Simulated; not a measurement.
# NiGe: magnetic order and moments, part 2 of 2

This session on NiGe sets out to find which magnetic order is lowest, then follow the energy without spin against volume.

DFT r2SCAN, scalar-relativistic, plane waves, PAW. Earlier steps stand in the parts before.

## (6) V/V0 = 1.12, start: no spin polarisation

input.yaml reads:

```yaml
crystal:
  lattice:
    - [0.0, 2.733284837, 2.733284837]
    - [2.733284837, 0.0, 2.733284837]
    - [2.733284837, 2.733284837, 0.0]
  atoms:
    - { symbol: Ni, position: [0.0, 0.0, 0.0] }
    - { symbol: Ge, position: [0.25, 0.25, 0.25] }
basis:
  ecutwfc: 500
kpoints:
  mp_grid: { grid: [14, 14, 14] }
hamiltonian:
  xc: r2scan
scf:
  occupations: { method: gaussian, width: 0.1 }
  lower_state_search: "off"
output:
  forces: true
  stress: true
  eigenvalues: true
```

On the command line:

```sh
> dft run input.yaml --threads 1 --pin off --max-ram 2560MiB --backend cpu --events-out ev --progress --plain --runs-dir out
```

What it wrote (excerpt; [...] marks lines left out):

```text
Warning: RAYON_NUM_THREADS=1 ignored (pool sized by the plan → 1); use --threads N
[...]
Pseudopotentials: kind: paw
Pseudopotential: Ni, paw, valence charge 18, recommended cutoff 500 eV (meta_gga), Ni.paw
Pseudopotential: Ge, paw, valence charge 14, recommended cutoff 500 eV (meta_gga), Ge.paw
Functional definition: r2SCAN
[...]
Crystal: 2 atoms, lattice volume = 40.840 Å³
Basis set: ecut = 500 eV, 1037 PW (Γ), exchange–correlation on 120×120×120 points (64 copies of the dense FFT grid, shifted against one another)
Bands: 20, of which v1, the nominal top of the filled ones, is band 16 counted from 1 (15 counted from 0)
Symmetry: 24 space group operations
Space group: F-43m (ITA 216), of the structure as read, at distance tolerance 3.4e-5 Å
k-points: 104 of 2744 (time reversal used)
[...]
SCF iter   8: F=-10147.367967 eV  HF=-10147.367967 eV  |F-HF|=4.01e-9  |Δ(HF+E_count)|=   1.54e-8  Δρ=5.18e-6  dr2=5.88e-9  dr2_τ=3.86e-11  ethr=3.13e-10  ⟨swp⟩=4.1  Hψ=7673  notcnv=0
[...]
SCF converged after 8 iterations
Free energy (F): -10147.367967 eV
[...]
E sigma→0 (E₀):  -10147.365313 eV
Entropy (-TS):   -0.005307 eV (-2.653 meV/atom)
Fermi energy:    8.279379 eV
[...]
--- Forces (eV/Å), atoms counted from 1 ---
  atom   1  Ni    -0.00000000     0.00000000     0.00000000
  atom   2  Ge    -0.00000000     0.00000000     0.00000000
[...]
--- Stress (GPa, compression-positive) ---
       -8.288844      -0.000000       0.000000
        0.000000      -8.288844      -0.000000
        0.000000      -0.000000      -8.288844
  P = ⅓ Tr σ = -8.2888 GPa (-82.888 kbar)
--- Band table (eV; the first three rows and the last of 104) ---
  k-point 0: bands = ["-98.3512", "-57.2872", "-57.2872", "-57.2872", "-16.5456", "-16.5456", "-16.5456", "-16.5226", "-16.5226", "-2.2101", "5.7077", "5.7077", "5.7077", "6.6384", "6.6384", "13.0186", "13.0186", "13.0186", "15.0531", "16.1579"]
[...]
```

Run time: 20 s. Hardware: 1 thread of Arm Neoverse V1, shared host; peak memory 0.52 GiB.

Read-out: -5073.6827 eV/atom at zero smearing, pressure -8.29 GPa and no gap on the mesh.

## (7) V/V0 = 1.2, start: no spin polarisation

Edit input.yaml of step 6 so:

```diff
@@ -2,5 +2,5 @@
   lattice:
-    - [0.0, 2.733284837, 2.733284837]
-    - [2.733284837, 0.0, 2.733284837]
-    - [2.733284837, 2.733284837, 0.0]
+    - [0.0, 2.7968722709, 2.7968722709]
+    - [2.7968722709, 0.0, 2.7968722709]
+    - [2.7968722709, 2.7968722709, 0.0]
   atoms:
```

On the command line:

```sh
> dft run input.yaml --threads 1 --pin off --max-ram 2560MiB --backend cpu --events-out ev --progress --plain --runs-dir out
```

What it wrote (excerpt; [...] marks lines left out):

```text
Warning: RAYON_NUM_THREADS=1 ignored (pool sized by the plan → 1); use --threads N
[...]
[... 4 set-up lines as earlier in the session ...]
[...]
Crystal: 2 atoms, lattice volume = 43.757 Å³
Basis set: ecut = 500 eV, 1139 PW (Γ), exchange–correlation on 120×120×120 points (64 copies of the dense FFT grid, shifted against one another)
Bands: 20, of which v1, the nominal top of the filled ones, is band 16 counted from 1 (15 counted from 0)
[... 1 set-up line as earlier in the session ...]
Space group: F-43m (ITA 216), of the structure as read, at distance tolerance 3.5e-5 Å
k-points: 104 of 2744 (time reversal used)
[...]
SCF iter   8: F=-10147.186827 eV  HF=-10147.186827 eV  |F-HF|=2.87e-9  |Δ(HF+E_count)|=   1.88e-8  Δρ=4.91e-6  dr2=5.24e-9  dr2_τ=3.76e-11  ethr=3.13e-10  ⟨swp⟩=4.1  Hψ=7489  notcnv=0
[...]
SCF converged after 8 iterations
Free energy (F): -10147.186827 eV
[...]
E sigma→0 (E₀):  -10147.183900 eV
Entropy (-TS):   -0.005855 eV (-2.927 meV/atom)
Fermi energy:    7.424275 eV
[...]
--- Forces (eV/Å), atoms counted from 1 ---
  atom   1  Ni     0.00000000     0.00000000     0.00000000
  atom   2  Ge    -0.00000000     0.00000000    -0.00000000
[...]
--- Stress (GPa, compression-positive) ---
      -11.364919      -0.000000       0.000000
        0.000000     -11.364919      -0.000000
        0.000000      -0.000000     -11.364919
  P = ⅓ Tr σ = -11.3649 GPa (-113.649 kbar)
--- Band table (eV; the first three rows and the last of 104) ---
  k-point 0: bands = ["-99.0927", "-58.0278", "-58.0278", "-58.0278", "-17.4190", "-17.4190", "-17.4190", "-17.3998", "-17.3998", "-2.7157", "5.0502", "5.0502", "5.0502", "5.9138", "5.9138", "11.7987", "11.7987", "11.7987", "13.5845", "15.0597"]
[...]
```

It took 21 s on 1 thread of Arm Neoverse V1, shared host; peak memory 0.52 GiB.

Read-out: -5073.5919 eV/atom at zero smearing, pressure -11.36 GPa and no gap on the mesh.

## (8) V/V0 = 1.3, start: no spin polarisation

Edit input.yaml of step 7 so:

```diff
@@ -2,5 +2,5 @@
   lattice:
-    - [0.0, 2.7968722709, 2.7968722709]
-    - [2.7968722709, 0.0, 2.7968722709]
-    - [2.7968722709, 2.7968722709, 0.0]
+    - [0.0, 2.8724997659, 2.8724997659]
+    - [2.8724997659, 0.0, 2.8724997659]
+    - [2.8724997659, 2.8724997659, 0.0]
   atoms:
```

On the command line:

```sh
> dft run input.yaml --threads 1 --pin off --max-ram 2560MiB --backend cpu --events-out ev --progress --plain --runs-dir out
```

What it wrote (excerpt; [...] marks lines left out):

```text
Warning: RAYON_NUM_THREADS=1 ignored (pool sized by the plan → 1); use --threads N
[...]
[... 4 set-up lines as earlier in the session ...]
[...]
Crystal: 2 atoms, lattice volume = 47.403 Å³
Basis set: ecut = 500 eV, 1243 PW (Γ), exchange–correlation on 120×120×120 points (64 copies of the dense FFT grid, shifted against one another)
Bands: 20, of which v1, the nominal top of the filled ones, is band 16 counted from 1 (15 counted from 0)
[... 1 set-up line as earlier in the session ...]
Space group: F-43m (ITA 216), of the structure as read, at distance tolerance 3.6e-5 Å
k-points: 104 of 2744 (time reversal used)
[...]
SCF iter   8: F=-10146.900453 eV  HF=-10146.900453 eV  |F-HF|=3.87e-9  |Δ(HF+E_count)|=   3.83e-8  Δρ=3.95e-6  dr2=4.90e-9  dr2_τ=1.79e-10  ethr=3.13e-10  ⟨swp⟩=6.0  Hψ=9205  notcnv=0
[...]
SCF converged after 8 iterations
Free energy (F): -10146.900453 eV
[...]
E sigma→0 (E₀):  -10146.896975 eV
Entropy (-TS):   -0.006955 eV (-3.478 meV/atom)
Fermi energy:    6.510900 eV
[...]
--- Forces (eV/Å), atoms counted from 1 ---
  atom   1  Ni     0.00000000     0.00000000    -0.00000000
  atom   2  Ge    -0.00000000     0.00000000    -0.00000000
[...]
--- Stress (GPa, compression-positive) ---
      -13.557634      -0.000000       0.000000
       -0.000000     -13.557634      -0.000000
        0.000000      -0.000000     -13.557634
  P = ⅓ Tr σ = -13.5576 GPa (-135.576 kbar)
--- Band table (eV; the first three rows and the last of 104) ---
  k-point 0: bands = ["-99.8864", "-58.8216", "-58.8216", "-58.8216", "-18.3714", "-18.3714", "-18.3714", "-18.3561", "-18.3561", "-3.2632", "4.3443", "4.3443", "4.3443", "5.1348", "5.1348", "10.4894", "10.4894", "10.4894", "11.9814", "13.8758"]
[...]
```

It took 25 s on 1 thread of Arm Neoverse V1, shared host; peak memory 0.53 GiB.

This run gives -5073.4485 eV/atom at zero smearing, pressure -13.56 GPa and no gap on the mesh.

## (9) The sweep of the volume side by side

The cell is scaled evenly at fixed fractional positions; V0 is the volume of the base cell. Start: no spin polarisation.

```tsv
V/V0	energy above the lowest (meV/atom)	pressure (GPa)
1.06	0.00	-4.8
1.12	45.5	-8.3
1.20	136	-11.4
1.30	280	-13.6
```

## (10) What came out

This closing draws on all 2 parts.

```
                                  quantity                                      value
                            magnetic state  non-magnetic from all starts in the table
lowest point, start “no spin polarisation”                                V/V0 = 1.06
```

**Reading.** All starts in the table end without moments: as far as tried, the cell is non-magnetic at this level. For the start “no spin polarisation” the lowest point lies at V/V0 = 1.06, the smallest volume tried; all points are expanded cells, and the minimum lies below them. 
